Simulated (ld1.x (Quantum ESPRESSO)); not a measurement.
# Tellurium: generating and testing a TM potential

Do these settings give a usable potential? It is generated, then checked for transferability, scattering, ghosts and hardness.

The numbers are computed with ld1.x (Quantum ESPRESSO) 7.5 (PBE, scalar-relativistic, spin-unpolarised reference atom).

### 1 Starting point

The settings as typed:

```json
{
  "element": "tellurium (Te, Z = 52)",
  "type": "norm-conserving Troullier–Martins (Kleinman–Bylander form)",
  "frozen core": "[Kr]",
  "valence charge": "16",
  "reference configuration": "4d10 5s2 5p4",
  "partial waves": "5p (bound): rc 1.55 bohr; 4d (bound): rc 1.30 bohr; 5s (bound): rc 1.90 bohr",
  "local potential": "the s channel",
  "core correction": "a·sin(br)/r model core, default radius (core density twice the valence density)"
}
```

The outer shells as boxes (Hund's rule for the drawing; the calculation is spin-unpolarised):

```
[Kr] core
4d [↑↓][↑↓][↑↓][↑↓][↑↓]
5s [↑↓]
5p [↑↓][↑ ][↑ ]
```

### 2 Generating the potential

File Te.in:

```
 &input
   title='Te', zed=52., rel=1, dft='PBE', iswitch=3,
   config='[Kr] 4d10 5s2 5p4',
   nld=3, rlderiv=2.05, eminld=-5.0, emaxld=5.0, deld=0.02
 /
 &inputp
   pseudotype=2, tm=.true., lloc=0,
   nlcc=.true.,
   file_pseudopw='Te.UPF', file_wfcaegen='ae.wfc', file_wfcncgen='nc.wfc', file_beta='beta', file_chi='chi'
 /
3
5P  2  1   4.00   0.00  1.55  1.55  0.0
4D  3  2  10.00   0.00  1.30  1.30  0.0
5S  1  0   2.00   0.00  1.90  1.90  0.0
 &test
   configts(1)='4d10 5s2 5p4'
 /
```

Launch:

```
ld1.x < Te.in > Te.out
```

Output in Te.out (without the banner and most projector matrices):

```text
     Program LD1 v.7.5
     --------------------------- All-electron run ----------------------------

     Te
     scalar relativistic calculation

     atomic number is 52.00
     dft =PBE   lsd =0 sic =0 latt =0  beta=0.20 tr2=1.0E-14
     Exchange-correlation= PBE
                           (   1   4   3   4   0   0   0)
     mesh =1245 r(mesh) =  99.36066 a.u. xmin = -7.00 dx = 0.01250
     1 Ry =  13.60569312 eV, c = 137.03599908

     n l     nl                  e(Ry)          e(Ha)          e(eV)
     1 0     1S 1( 2.00)     -2324.7109     -1162.3555    -31629.3034
     2 0     2S 1( 2.00)      -356.4935      -178.2468     -4850.3414
     2 1     2P 1( 6.00)      -320.0125      -160.0062     -4353.9918
     3 0     3S 1( 2.00)       -70.9437       -35.4718      -965.2379
     3 1     3P 1( 6.00)       -59.0864       -29.5432      -803.9118
     4 0     4S 1( 2.00)       -12.0823        -6.0411      -164.3877
     4 1     4P 1( 6.00)        -8.4089        -4.2045      -114.4091
     3 2     3D 1(10.00)       -41.1631       -20.5816      -560.0531
     4 2     4D 1(10.00)        -3.0615        -1.5307       -41.6533
     5 0     5S 1( 2.00)        -1.1104        -0.5552       -15.1083
     5 1     5P 1( 4.00)        -0.4375        -0.2188        -5.9531

     final scf error:  2.9E-15 reached in  25 iterations

     Etot =  -13588.969734 Ry,   -6794.484867 Ha, -184887.352059 eV

     Ekin =   14238.138353 Ry,    7119.069177 Ha,  193719.741078 eV
     Encl =  -32872.472217 Ry,  -16436.236108 Ha, -447252.769178 eV
     Eh   =    5396.402958 Ry,    2698.201479 Ha,   73421.802621 eV
     Exc  =    -351.038829 Ry,    -175.519414 Ha,   -4776.126579 eV

     normalization and overlap integrals

     s(1S/1S) =  1.000000  <r> =   0.0278  <r2> =    0.0010  r(max) =   0.0178
     s(2S/2S) =  1.000000  <r> =   0.1198  <r2> =    0.0169  r(max) =   0.1014
     s(2P/2P) =  1.000000  <r> =   0.1048  <r2> =    0.0134  r(max) =   0.0810
     s(3S/3S) =  1.000000  <r> =   0.3221  <r2> =    0.1186  r(max) =   0.2934
     s(3P/3P) =  1.000000  <r> =   0.3202  <r2> =    0.1189  r(max) =   0.2861
     s(4S/4S) =  1.000000  <r> =   0.7646  <r2> =    0.6608  r(max) =   0.7038
     s(4P/4P) =  1.000000  <r> =   0.8211  <r2> =    0.7688  r(max) =   0.7399
     s(3D/3D) =  1.000000  <r> =   0.2968  <r2> =    0.1043  r(max) =   0.2372
     s(4D/4D) =  1.000000  <r> =   0.9718  <r2> =    1.1108  r(max) =   0.8076
     s(5S/5S) =  1.000000  <r> =   2.0856  <r2> =    4.9430  r(max) =   1.7972
     s(5P/5P) =  1.000000  <r> =   2.6718  <r2> =    8.2888  r(max) =   2.1679

     ------------------------ End of All-electron run ------------------------

     --------------------- Generating NC pseudopotential ---------------------

      Generating local pot.: lloc=0, matching radius rcloc =   1.9000

      Computing core charge for nlcc:

       r > 0.58 : true rho core
       r < 0.58 : rho core = a sin(br)/r    a=  32.64  b=   3.72

      Integrated core pseudo-charge :  11.92

      Wfc   5P  rcut= 1.566  Using Troullier-Martins method

      Wfc   4D  rcut= 1.315  Using Troullier-Martins method

     ------------------- End of pseudopotential generation -------------------

     [... the all-electron block is printed once more ...]


     Computing logarithmic derivative in   2.04936
     Computing logarithmic derivative in   2.04936
     Computing the partial wave expansion
       no projector for channel:   0
     R is outside the sphere for l=    1 j= 0.00
     R is outside the sphere for l=    2 j= 0.00

     ---------------------- Testing the pseudopotential ----------------------

     Te
     scalar relativistic calculation

     atomic number is 52.00   valence charge is 16.00
     dft =PBE   lsd =0 sic =0 latt =0  beta=0.20 tr2=1.0E-14
     mesh =1245 r(mesh) =  99.36066 xmin = -7.00 dx = 0.01250

     n l     nl             e AE (Ry)        e PS (Ry)    De AE-PS (Ry)
     3 2     4D   1(10.00)       -3.06146       -3.06148        0.00003
     1 0     5S   1( 2.00)       -1.11044       -1.11044        0.00001
     2 1     5P   1( 4.00)       -0.43754       -0.43753       -0.00001

     eps = 3.5E-15  iter = 18

     Etot =  -13588.969734 Ry,   -6794.484867 Ha, -184887.352059 eV
     Etotps =  -217.989008 Ry,    -108.994504 Ha,   -2965.891547 eV

     Ekin =     129.050496 Ry,      64.525248 Ha,    1755.821442 eV
     Encl =    -284.611047 Ry,    -142.305524 Ha,   -3872.330570 eV
     Ehrt =     160.265486 Ry,      80.132743 Ha,    2180.523017 eV
     Ecxc =     -54.477822 Ry,     -27.238911 Ha,    -741.208522 eV
     (Ecc =     -26.670764 Ry,     -13.335382 Ha,    -362.874234 eV)
     Epseu=    -168.216120 Ry,     -84.108060 Ha,   -2288.696914 eV

     ---------------------- End of pseudopotential test ----------------------
```

Run time: 6 s. Hardware: 1 thread, shared host. This counts the later configuration tests of the new file too.

Partial waves on a coarse radial grid (AE all-electron, PS pseudo):

| r (bohr) | 5s AE | 5s PS |
| --- | --- | --- |
| 0.095 | -0.1583 | 0.0154 |
| 0.190 | 0.1986 | 0.0318 |
| 0.285 | 0.2173 | 0.0501 |
| 0.380 | -0.0353 | 0.0715 |
| 0.475 | -0.2779 | 0.0972 |
| 0.570 | -0.3929 | 0.1285 |
| 0.665 | -0.3763 | 0.1668 |
| 0.760 | -0.2669 | 0.2132 |
| 0.855 | -0.1079 | 0.2687 |
| 0.950 | 0.0669 | 0.3330 |
| 1.045 | 0.2355 | 0.4049 |
| 1.140 | 0.3855 | 0.4815 |
| 1.235 | 0.5115 | 0.5585 |
| 1.330 | 0.6117 | 0.6307 |
| 1.425 | 0.6874 | 0.6932 |
| 1.520 | 0.7410 | 0.7420 |
| 1.615 | 0.7754 | 0.7753 |
| 1.710 | 0.7936 | 0.7935 |
| 1.805 | 0.7981 | 0.7981 |
| 1.900 | 0.7917 | 0.7917 |
| 1.995 | 0.7766 | 0.7766 |
| 2.090 | 0.7548 | 0.7548 |
| 2.185 | 0.7278 | 0.7278 |
| 2.280 | 0.6972 | 0.6972 |
| 2.375 | 0.6640 | 0.6640 |
| 2.470 | 0.6293 | 0.6293 |

(Continued in part 2 of 2.)
